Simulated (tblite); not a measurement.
# C2H5OSi2 (SMILES O[SiH2]C#C[SiH2]): GFN1-xTB

Aim: the electrostatic solvation energy at fixed shape (ddPCM, ε = 24.5) of C2H5OSi2 at GFN1-xTB, from 2 runs. 

Program for the calculation: tblite 0.8.0.

4 further runs of the same task are left out: 1 that didn't finish, 3 set aside as unsound or not needed.

### 1 Starting point

C2H5OSi2 has 10 atoms, charge 0, and is taken as a doublet. SMILES: `O[SiH2]C#C[SiH2]`. Geometry: a rough force-field guess. This is one conformer, not always the lowest.

Bond lengths: O1–Si2 1.602 Å, Si2–C3 1.862 Å, C3–C4 1.264 Å, C4–Si5 1.820 Å, O1–H6 1.043 Å, Si2–H7 1.484 Å, Si2–H8 1.475 Å, Si5–H9 1.544 Å, Si5–H10 1.454 Å. Some angles: O1–Si2–C3 111.2°, Si2–C3–C4 175.9°, C3–C4–Si5 174.1°, O1–Si2–H7 109.1°, O1–Si2–H8 109.2°, C3–Si2–H7 109.7°, C3–Si2–H8 109.6°, Si2–O1–H6 114.9°, C4–Si5–H9 110.9°, C4–Si5–H10 112.3°.

### 2 Energy and forces at GFN1-xTB

File molecule.xyz:

```xyz
10

O     -2.192900    -1.686600    -0.031800
Si    -0.607200    -1.879900     0.092500
C      0.279200    -0.243600     0.023900
C      0.957100     0.822700    -0.003500
Si     1.773100     2.447800    -0.076000
H     -2.508800    -0.698100    -0.134000
H     -0.136200    -2.750700    -1.012800
H     -0.298600    -2.556600     1.366300
H      1.322300     3.344600     1.097000
H      1.495200     3.149300    -1.318600
```

File xtb_job.py:

```python
import json
import numpy as np
from tblite.interface import Calculator
from tblite.interface import symbols_to_numbers

symbols = list(map(str, np.loadtxt("molecule.xyz", skiprows=2, usecols=0, dtype=str, ndmin=1)))
numbers = np.array(symbols_to_numbers(symbols))
positions = np.loadtxt("molecule.xyz", skiprows=2, usecols=(1, 2, 3), ndmin=2) / 0.5291772

calculator = Calculator("GFN1-xTB", numbers, positions, charge=0, uhf=1)
calculator.set("verbosity", 0)
result = calculator.singlepoint()

print(f"E(total): {result.get('energy') * 627.5095:.8f} kcal/mol")
eps = np.atleast_2d(result.get("orbital-energies")) * 27.211386
occ = np.atleast_2d(result.get("orbital-occupations"))
filled = occ.sum(axis=0) if eps.shape[0] == 1 else occ[0]
homo = np.nonzero(filled > 0.5)[0].max()
print("  MO   occupation   energy/eV")
for i in range(max(0, homo - 4), min(eps.shape[1], homo + 5)):
    print(f"{i + 1:4d} {filled[i]:10.4f} {eps[0, i]:12.4f}")
mu = result.get("dipole") * 2.541746
print(f"|mu|: {np.linalg.norm(mu):.4f} D, components " + " ".join(f"{c:.4f}" for c in mu))
q = result.get("charges")
g = result.get("gradient")
print("atom     charge      dE/dx        dE/dy        dE/dz   (Eh/bohr)")
for i, s in enumerate(symbols):
    print(f"{s:<2}{i + 1:<3} {q[i]:9.4f} {g[i, 0]:12.7f} {g[i, 1]:12.7f} {g[i, 2]:12.7f}")
print(f"gradient norm {np.linalg.norm(g):.6f} Eh/bohr")
out = {k: np.asarray(result.get(k)).tolist() for k in ("energy", "gradient", "charges", "dipole", "orbital-energies", "orbital-occupations")}
out.update(symbols=symbols, positions=(positions * 0.529177210903).tolist())
json.dump(out, open("results.json", "w"))
```

The run is started by

```sh
$ python xtb_job.py
```

What it wrote:

```text
E(total): -9582.77630502 kcal/mol
  MO   occupation   energy/eV
  10     2.0000     -12.4824
  11     2.0000     -12.4200
  12     2.0000     -12.3567
  13     2.0000     -11.9688
  14     1.0000      -8.9702
  15     0.0000      -7.8378
  16     0.0000      -7.4387
  17     0.0000      -5.1973
  18     0.0000      -4.4892
|mu|: 2.7175 D, components 0.0625 2.6794 -0.4492
atom     charge      dE/dx        dE/dy        dE/dz   (Eh/bohr)
O 1     -0.4882    0.0237531   -0.0689994    0.0072340
Si2      0.3477   -0.0271355    0.0186840   -0.0013439
C 3     -0.0678   -0.0237788   -0.0260452   -0.0000573
C 4     -0.0950    0.0280255    0.0204925    0.0009383
Si5      0.1731    0.0003802   -0.0031046   -0.0189416
H 6      0.3692   -0.0058671    0.0586531   -0.0051892
H 7     -0.0676    0.0037591   -0.0087326   -0.0067305
H 8     -0.0661    0.0023082   -0.0063021    0.0063152
H 9     -0.0595   -0.0041909    0.0142514    0.0169062
H 10    -0.0458    0.0027463    0.0011028    0.0008690
gradient norm 0.116282 Eh/bohr
```

It took 0.16 s on 1 thread of Arm Neoverse V1, shared host.

### 3 A single-point energy at GFN1-xTB (ddPCM ε = 24.5)

File xtb_job.py:

```python
# GFN1-xTB single point with ASE
import json
import numpy as np
from ase import Atom, Atoms
from tblite.ase import TBLite
from ase.units import Debye

mol = Atoms([
    Atom("O", (-2.192900, -1.686600, -0.031800)),
    Atom("Si", (-0.607200, -1.879900, 0.092500)),
    Atom("C", (0.279200, -0.243600, 0.023900)),
    Atom("C", (0.957100, 0.822700, -0.003500)),
    Atom("Si", (1.773100, 2.447800, -0.076000)),
    Atom("H", (-2.508800, -0.698100, -0.134000)),
    Atom("H", (-0.136200, -2.750700, -1.012800)),
    Atom("H", (-0.298600, -2.556600, 1.366300)),
    Atom("H", (1.322300, 3.344600, 1.097000)),
    Atom("H", (1.495200, 3.149300, -1.318600)),
])
start = mol.get_positions()

mol.calc = TBLite(
    method="GFN1-xTB",
    charge=0,
    multiplicity=2,
    solvation=("ddX", 24.5, "pcm"),
)
print(f"E: {mol.get_potential_energy():.6f} eV")
print(f"Dipole: {np.linalg.norm(mol.get_dipole_moment()) / Debye:.4f} D")
print("Charges:", np.round(mol.get_charges(), 4))
json.dump(dict(energy=mol.get_potential_energy(), forces=mol.get_forces().tolist(), dipole=mol.get_dipole_moment().tolist(), charges=mol.get_charges().tolist(),
               symbols=mol.get_chemical_symbols(), start=start.tolist(), final=mol.positions.tolist()), open("results.json", "w"))
```

The run is started by

```sh
$ python xtb_job.py
```

What it wrote:

```text
------------------------------------------------------------
  cycle        total energy    energy error   density error
------------------------------------------------------------
      1     -15.18739967704  -1.5348889E+01   5.7291292E-01
      2     -15.27345326317  -8.6053586E-02   3.0502018E-01
      3     -15.27465041942  -1.1971563E-03   8.3273886E-02
      4     -15.27585946277  -1.2090433E-03   2.5151400E-02
      5     -15.27677630542  -9.1684265E-04   5.2266860E-03
      6     -15.27679172258  -1.5417163E-05   1.5963544E-03
      7     -15.27679238131  -6.5873055E-07   4.2142114E-04
      8     -15.27679258507  -2.0375815E-07   1.1232605E-04
      9     -15.27679258279   2.2786324E-09   4.9394355E-05
     10     -15.27679258858  -5.7851111E-09   6.4621868E-06
------------------------------------------------------------

 total:                                   0.368 sec
E: -415.702700 eV
Dipole: 2.9105 D
Charges: [-0.5118  0.3441 -0.0577 -0.0995  0.1829  0.4071 -0.077  -0.0751 -0.0659
 -0.047 ]
```

It took 0.54 s on 1 thread of Arm Neoverse V1, shared host.

### 4 Results

At GFN1-xTB:

| quantity | value |
| --- | --- |
| gas phase: total energy | -15.27113 Eh |
| gas phase: dipole moment | 2.72 D |
| gas phase: HOMO energy (as the program lists it) | -8.97 eV |
| gas phase: LUMO energy (as the program lists it) | -7.84 eV |
| gas phase: largest force on an atom | 3.771 eV/Å |
| ddPCM, ε = 24.5: total energy | -15.27679 Eh |
| ddPCM, ε = 24.5: dipole moment | 2.91 D |
| ddPCM, ε = 24.5: largest force on an atom | 3.466 eV/Å |
| energy change from gas to solvent at fixed shape | -0.154 eV |

The solvent model (ddPCM, ε = 24.5) lowers the energy by 0.15 eV (−14.9 kJ/mol) at the same shape. It holds the electrostatic part alone, without cavity or dispersion terms. The largest force (ddPCM, ε = 24.5) is 3.47 eV/Å: the shape isn't a stationary point for this species at this level. The largest force (gas phase) is 3.77 eV/Å: the shape isn't a stationary point for this species at this level. Mulliken charges (ddPCM, ε = 24.5) run from -0.51 on O1 to +0.41 on H6.
